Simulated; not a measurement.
# C3H9Ga, C2H6Ga, CH3Ga and more: relaxing the atoms and batch of species, part 2 of 4

Aim: for C3H9Ga, C2H6Ga, CH3Ga and more, 10 runs in a chain (relaxing the atoms and batch of species).

DFT PBE0, Gaussian basis def2-TZVPP, and further levels as typed in the inputs.

### Step 4. Relaxing the atoms: CH3Ga, PBE0, Gaussian basis def2-TZVPP

Contents of input.yaml:

```yaml
relax:
  f_tol: 0.001
  max_steps: 200
crystal:
  periodic: [false, false, false]
  atoms:
    - { symbol: Ga, position_ang: [0.03577, 0.00873, 0.00193] }
    - { symbol: C, position_ang: [1.93273, -0.00555, -0.0071] }
    - { symbol: H, position_ang: [2.32835, -0.01254, 1.02912] }
    - { symbol: H, position_ang: [2.32046, -0.91828, -0.49731] }
    - { symbol: H, position_ang: [2.34763, 0.9262, -0.514] }
basis:
  gaussian: { orbitals: def2-TZVPP }
hamiltonian:
  xc: pbe0
```

Command:

```
> dft run input.yaml --threads 8 --pin off --max-ram 24576MiB --backend cpu --events-out ev --progress --plain --runs-dir out
```

Standard output, cut to the lines that bear on the results:

```text
Warning: RAYON_NUM_THREADS=8 ignored (pool sized by the plan → 8); use --threads N
[...]
Functional definition: PBE0
[...]
770 factors; their error is unknown
[...]
mean field -53455.33278003 eV, -1964.4472463401 hartree, gradient 7.1e-5 eV, S^2 0.000000; 0 other end points of the search recorded, 0 dependent functions left out
[...]
reference -53455.33280329 eV, -1964.4472471951 hartree; 20, 20 occupied and 101, 101 virtual orbitals, 770 factors
[...]
Atom 0 at    -0.073478     0.013689    -0.000894 Å, force    -0.000003     0.000005     0.000003 eV/Å
Atom 1 at     1.961107    -0.001543     0.002836 Å, force     0.000015    -0.000014    -0.000013 eV/Å
Atom 2 at     2.357226    -0.005263     1.024625 Å, force    -0.000006     0.000004    -0.000001 eV/Å
Atom 3 at     2.353412    -0.888401    -0.507611 Å, force     0.000001     0.000005     0.000004 eV/Å
Atom 4 at     2.366673     0.880078    -0.506315 Å, force    -0.000007    -0.000001     0.000006 eV/Å
Dipole moment:     0.088342    -0.000661     0.000162 e Å
```

Wall time 4.9 s (8 threads of Intel Xeon Platinum 8259CL at 2.50GHz (Skylake/Cascade Lake), shared host); peak memory 0.23 GiB.

The steps of the relaxation:

| step | E - E(step 1) (eV) | largest force component (eV/Å) |
| --- | --- | --- |
| 1 | 0.0000 | 2.4034 |
| 2 | -0.1338 | 1.1433 |
| 3 | -0.1663 | 0.0519 |
| 4 | -0.1665 | 0.0357 |
| 5 | -0.1666 | 0.0014 |
| 6 | -0.1666 | 0.0000 |

Step 1 is the start.

Before: Bond lengths: Ga1–C2 1.897 Å, C2–H3 1.109 Å, C2–H4 1.106 Å, C2–H5 1.139 Å. Angles: Ga1–C2–H3 110.6°, Ga1–C2–H4 111.0°, Ga1–C2–H5 111.1°, H3–C2–H4 106.5°, H3–C2–H5 106.9°, H4–C2–H5 110.5°.

After: Bond lengths: Ga1–C2 2.035 Å, C2–H3 1.096 Å, C2–H4 1.096 Å, C2–H5 1.096 Å. Angles: Ga1–C2–H3 111.3°, Ga1–C2–H4 111.3°, Ga1–C2–H5 111.3°, H3–C2–H4 107.6°, H3–C2–H5 107.6°, H4–C2–H5 107.6°.

### Step 5. Relaxing the atoms: CH3, unrestricted PBE0, Gaussian basis def2-TZVPP

Contents of input.yaml:

```yaml
relax:
  f_tol: 0.001
  max_steps: 200
crystal:
  periodic: [false, false, false]
  atoms:
    - { symbol: C, position_ang: [0.0, 0.0, 0.0] }
    - { symbol: H, position_ang: [1.08, 0.0, 0.0] }
    - { symbol: H, position_ang: [-0.54, 0.935, 0.0] }
    - { symbol: H, position_ang: [-0.54, -0.935, 0.0] }
magnetization:
  spin_polarized: true
  initial_magnetization: 1
basis:
  gaussian: { orbitals: def2-TZVPP }
hamiltonian:
  xc: pbe0
```

Command:

```
> dft run input.yaml --threads 8 --pin off --max-ram 24576MiB --backend cpu --events-out ev --progress --plain --runs-dir out
```

Standard output, cut to the lines that bear on the results:

```text
Warning: RAYON_NUM_THREADS=8 ignored (pool sized by the plan → 8); use --threads N
[...]
[... 1 set-up line as earlier in the session ...]
[...]
357 factors; their error is unknown
[...]
mean field -1083.01202465 eV, -39.7999578140 hartree, gradient 1.6e-5 eV, S^2 0.754667; 0 other end points of the search recorded, 0 dependent functions left out
[...]
reference -1083.01204484 eV, -39.7999585559 hartree; 5, 4 occupied and 68, 69 virtual orbitals, 357 factors
[...]
Total energy: -1083.01205559 eV, -39.7999589509 hartree
Atom 0 at     0.000007     0.000000    -0.000000 Å, force    -0.000197    -0.000000     0.000000 eV/Å
Atom 1 at     1.079405     0.000000     0.000000 Å, force     0.000043     0.000000    -0.000000 eV/Å
Atom 2 at    -0.539706     0.934781     0.000000 Å, force     0.000077     0.000047    -0.000000 eV/Å
Atom 3 at    -0.539706    -0.934781     0.000000 Å, force     0.000077    -0.000047    -0.000000 eV/Å
Dipole moment:    -0.000001     0.000000    -0.000000 e Å
```

Run time: 1.1 s. Hardware: 8 threads of Intel Xeon Platinum 8259CL at 2.50GHz (Skylake/Cascade Lake), shared host; peak memory 0.13 GiB.

Relaxation path:

```
step  energy from step 1 (eV)  largest force component (eV/Å)
   1                   0.0000                          0.0219
   2                   0.0000                          0.0053
   3                   0.0000                          0.0002
```

Step 1 is the start.

Before: Bond lengths: C1–H2 1.080 Å, C1–H3 1.080 Å, C1–H4 1.080 Å. Angles: H2–C1–H3 120.0°, H2–C1–H4 120.0°, H3–C1–H4 120.0°.

After: Bond lengths: C1–H2 1.079 Å, C1–H3 1.079 Å, C1–H4 1.079 Å. Angles: H2–C1–H3 120.0°, H2–C1–H4 120.0°, H3–C1–H4 120.0°.

### Step 6. Relaxing the atoms: CH4, PBE0, Gaussian basis def2-TZVPP

Contents of input.yaml:

```yaml
relax:
  f_tol: 0.001
  max_steps: 200
crystal:
  periodic: [false, false, false]
  atoms:
    - { symbol: C, position_ang: [0.0, 0.0, 0.0] }
    - { symbol: H, position_ang: [-0.66525, -0.8094, -0.30857] }
    - { symbol: H, position_ang: [-0.40032, 0.95387, -0.35039] }
    - { symbol: H, position_ang: [0.07453, 0.01464, 1.08956] }
    - { symbol: H, position_ang: [0.99104, -0.15912, -0.4306] }
basis:
  gaussian: { orbitals: def2-TZVPP }
hamiltonian:
  xc: pbe0
```

Command:

```
> dft run input.yaml --threads 8 --pin off --max-ram 24576MiB --backend cpu --events-out ev --progress --plain --runs-dir out
```

Standard output, cut to the lines that bear on the results:

```text
Warning: RAYON_NUM_THREADS=8 ignored (pool sized by the plan → 8); use --threads N
[...]
[... 1 set-up line as earlier in the session ...]
[...]
416 factors; their error is unknown
[...]
mean field -1101.39141040 eV, -40.4753877825 hartree, gradient 2.1e-5 eV, S^2 0.000000; 0 other end points of the search recorded, 0 dependent functions left out
[...]
reference -1101.39143116 eV, -40.4753885451 hartree; 5, 5 occupied and 82, 82 virtual orbitals, 416 factors
[...]
Atom 0 at     0.000000    -0.000001    -0.000001 Å, force    -0.000000     0.000001     0.000001 eV/Å
Atom 1 at    -0.663257    -0.806975    -0.307644 Å, force    -0.000096    -0.000116    -0.000044 eV/Å
Atom 2 at    -0.399118     0.951010    -0.349337 Å, force    -0.000057     0.000136    -0.000050 eV/Å
Atom 3 at     0.074304     0.014598     1.086291 Å, force     0.000011     0.000002     0.000156 eV/Å
Atom 4 at     0.988071    -0.158641    -0.429310 Å, force     0.000142    -0.000023    -0.000062 eV/Å
Dipole moment:    -0.000000     0.000000     0.000000 e Å
```

Run time: 1 s. Hardware: 8 threads of Intel Xeon Platinum 8259CL at 2.50GHz (Skylake/Cascade Lake), shared host; peak memory 0.14 GiB.

Step by step:

```
step  energy from step 1 (eV)  largest force component (eV/Å)
   1                   0.0000                          0.1113
   2                  -0.0007                          0.0299
   3                  -0.0007                          0.0002
```

Step 1 is the start.

Before: Bond lengths: C1–H2 1.092 Å, C1–H3 1.092 Å, C1–H4 1.092 Å, C1–H5 1.092 Å. Angles: H2–C1–H3 109.5°, H2–C1–H4 109.5°, H2–C1–H5 109.5°, H3–C1–H4 109.5°, H3–C1–H5 109.5°, H4–C1–H5 109.5°.

After: Bond lengths: C1–H2 1.089 Å, C1–H3 1.089 Å, C1–H4 1.089 Å, C1–H5 1.089 Å. Angles: H2–C1–H3 109.5°, H2–C1–H4 109.5°, H2–C1–H5 109.5°, H3–C1–H4 109.5°, H3–C1–H5 109.5°, H4–C1–H5 109.5°.

### Step 7. Relaxing the atoms: C2H6

Contents of input.yaml:

```yaml
relax:
  f_tol: 0.001
  max_steps: 200
crystal:
  periodic: [false, false, false]
  atoms:
    - { symbol: C, position_ang: [-0.7552, 0.0154, -0.03175] }
    - { symbol: C, position_ang: [0.7552, -0.0154, 0.03175] }
    - { symbol: H, position_ang: [-1.13874, -0.89449, -0.50295] }
    - { symbol: H, position_ang: [-1.09796, 0.87576, -0.61427] }
    - { symbol: H, position_ang: [-1.18078, 0.08842, 0.97352] }
    - { symbol: H, position_ang: [1.09796, -0.87576, 0.61427] }
    - { symbol: H, position_ang: [1.13874, 0.89449, 0.50295] }
    - { symbol: H, position_ang: [1.18078, -0.08842, -0.97352] }
basis:
  gaussian: { orbitals: def2-TZVPP }
hamiltonian:
  xc: pbe0
```

Command:

```
> dft run input.yaml --threads 8 --pin off --max-ram 24576MiB --backend cpu --events-out ev --progress --plain --runs-dir out
```

Standard output, cut to the lines that bear on the results:

```text
Warning: RAYON_NUM_THREADS=8 ignored (pool sized by the plan → 8); use --threads N
[...]
[... 1 set-up line as earlier in the session ...]
[...]
714 factors; their error is unknown
[...]
mean field -2170.15692913 eV, -79.7517961602 hartree, gradient 5.2e-6 eV, S^2 0.000000; 0 other end points of the search recorded, 0 dependent functions left out
[...]
reference -2170.15695584 eV, -79.7517971419 hartree; 9, 9 occupied and 137, 137 virtual orbitals, 714 factors
[...]
Atom 3 at    -1.116047     0.869612    -0.610692 Å, force     0.000000    -0.000000     0.000000 eV/Å
Atom 4 at    -1.198232     0.088285     0.964974 Å, force    -0.000000     0.000000     0.000000 eV/Å
Atom 5 at     1.116047    -0.869612     0.610692 Å, force    -0.000000     0.000000    -0.000000 eV/Å
Atom 6 at     1.156515     0.887119     0.500223 Å, force    -0.000000    -0.000000    -0.000000 eV/Å
Atom 7 at     1.198232    -0.088285    -0.964974 Å, force     0.000000    -0.000000    -0.000000 eV/Å
Dipole moment:    -0.000000     0.000000    -0.000000 e Å
```

Wall time 5 s (8 threads of Intel Xeon Platinum 8259CL at 2.50GHz (Skylake/Cascade Lake), shared host); peak memory 0.25 GiB.

Relaxation path:

| step | energy from step 1 (eV) | largest force component (eV/Å) |
| --- | --- | --- |
| 1 | 0.0000 | 0.1216 |
| 2 | -0.0075 | 0.0184 |
| 3 | -0.0075 | 0.0098 |
| 4 | -0.0075 | 0.0046 |
| 5 | -0.0075 | 0.0035 |
| 6 | -0.0075 | 0.0015 |
| 7 | -0.0075 | 0.0000 |

Step 1 is the start. Step 5 was tried and not accepted.

Before: Bond lengths: C1–C2 1.512 Å, C1–H3 1.094 Å, C1–H4 1.094 Å, C1–H5 1.094 Å, C2–H6 1.094 Å, C2–H7 1.094 Å, C2–H8 1.094 Å. Angles: C1–C2–H6 110.6°, C1–C2–H7 110.6°, C1–C2–H8 110.6°, H6–C2–H7 108.4°, H6–C2–H8 108.4°, H7–C2–H8 108.4°, C2–C1–H3 110.6°, C2–C1–H4 110.6°, C2–C1–H5 110.6°, H3–C1–H4 108.4°, H3–C1–H5 108.4°, H4–C1–H5 108.4°.

After: Bond lengths: C1–C2 1.519 Å, C1–H3 1.092 Å, C1–H4 1.092 Å, C1–H5 1.092 Å, C2–H6 1.092 Å, C2–H7 1.092 Å, C2–H8 1.092 Å. Angles: C1–C2–H6 111.4°, C1–C2–H7 111.4°, C1–C2–H8 111.4°, H6–C2–H7 107.5°, H6–C2–H8 107.5°, H7–C2–H8 107.5°, C2–C1–H3 111.4°, C2–C1–H4 111.4°, C2–C1–H5 111.4°, H3–C1–H4 107.5°, H3–C1–H5 107.5°, H4–C1–H5 107.5°.

### Step 8. Relaxing the atoms: H2

Contents of input.yaml:

```yaml
relax:
  f_tol: 0.001
  max_steps: 200
crystal:
  periodic: [false, false, false]
  atoms:
    - { symbol: H, position_ang: [0.0, 0.0, 0.0] }
    - { symbol: H, position_ang: [0.0, 0.0, 0.742] }
basis:
  gaussian: { orbitals: def2-TZVPP }
hamiltonian:
  xc: pbe0
```

Command:

```
> dft run input.yaml --threads 8 --pin off --max-ram 24576MiB --backend cpu --events-out ev --progress --plain --runs-dir out
```

Standard output, cut to the lines that bear on the results:

```text
Warning: RAYON_NUM_THREADS=8 ignored (pool sized by the plan → 8); use --threads N
[...]
[... 1 set-up line as earlier in the session ...]
[...]
118 factors; their error is unknown
[...]
mean field -31.79591422 eV, -1.1684782956 hartree, gradient 1.1e-5 eV, S^2 0.000000; 0 other end points of the search recorded, 0 dependent functions left out
[...]
reference -31.79593018 eV, -1.1684788822 hartree; 1, 1 occupied and 27, 27 virtual orbitals, 118 factors
[...]
mean field -31.79611899 eV, -1.1684858206 hartree, gradient 9.2e-6 eV, S^2 0.000000; 1 other end points of the search recorded, 0 dependent functions left out
[...]
reference -31.79613497 eV, -1.1684864081 hartree; 1, 1 occupied and 27, 27 virtual orbitals, 118 factors
Total energy: -31.79613497 eV, -1.1684864081 hartree
Atom 0 at     0.000000    -0.000000    -0.001680 Å, force     0.000000    -0.000000    -0.000015 eV/Å
Atom 1 at    -0.000000     0.000000     0.743680 Å, force    -0.000000     0.000000     0.000015 eV/Å
Dipole moment:    -0.000000     0.000000    -0.000000 e Å
```

Wall time 0.2 s (8 threads of Intel Xeon Platinum 8259CL at 2.50GHz (Skylake/Cascade Lake), shared host); peak memory 0.09 GiB.

Step by step:

```csv
step,energy from step 1 (eV),largest force component (eV/Å)
1,0.0000,0.1223
2,-0.0002,0.0049
3,-0.0002,0.0000
```

Step 1 is the start.

Before: Bond lengths: H1–H2 0.742 Å.

After: The closest two atoms stand 0.745 Å apart.

(Part 2 of 4 ends here.)
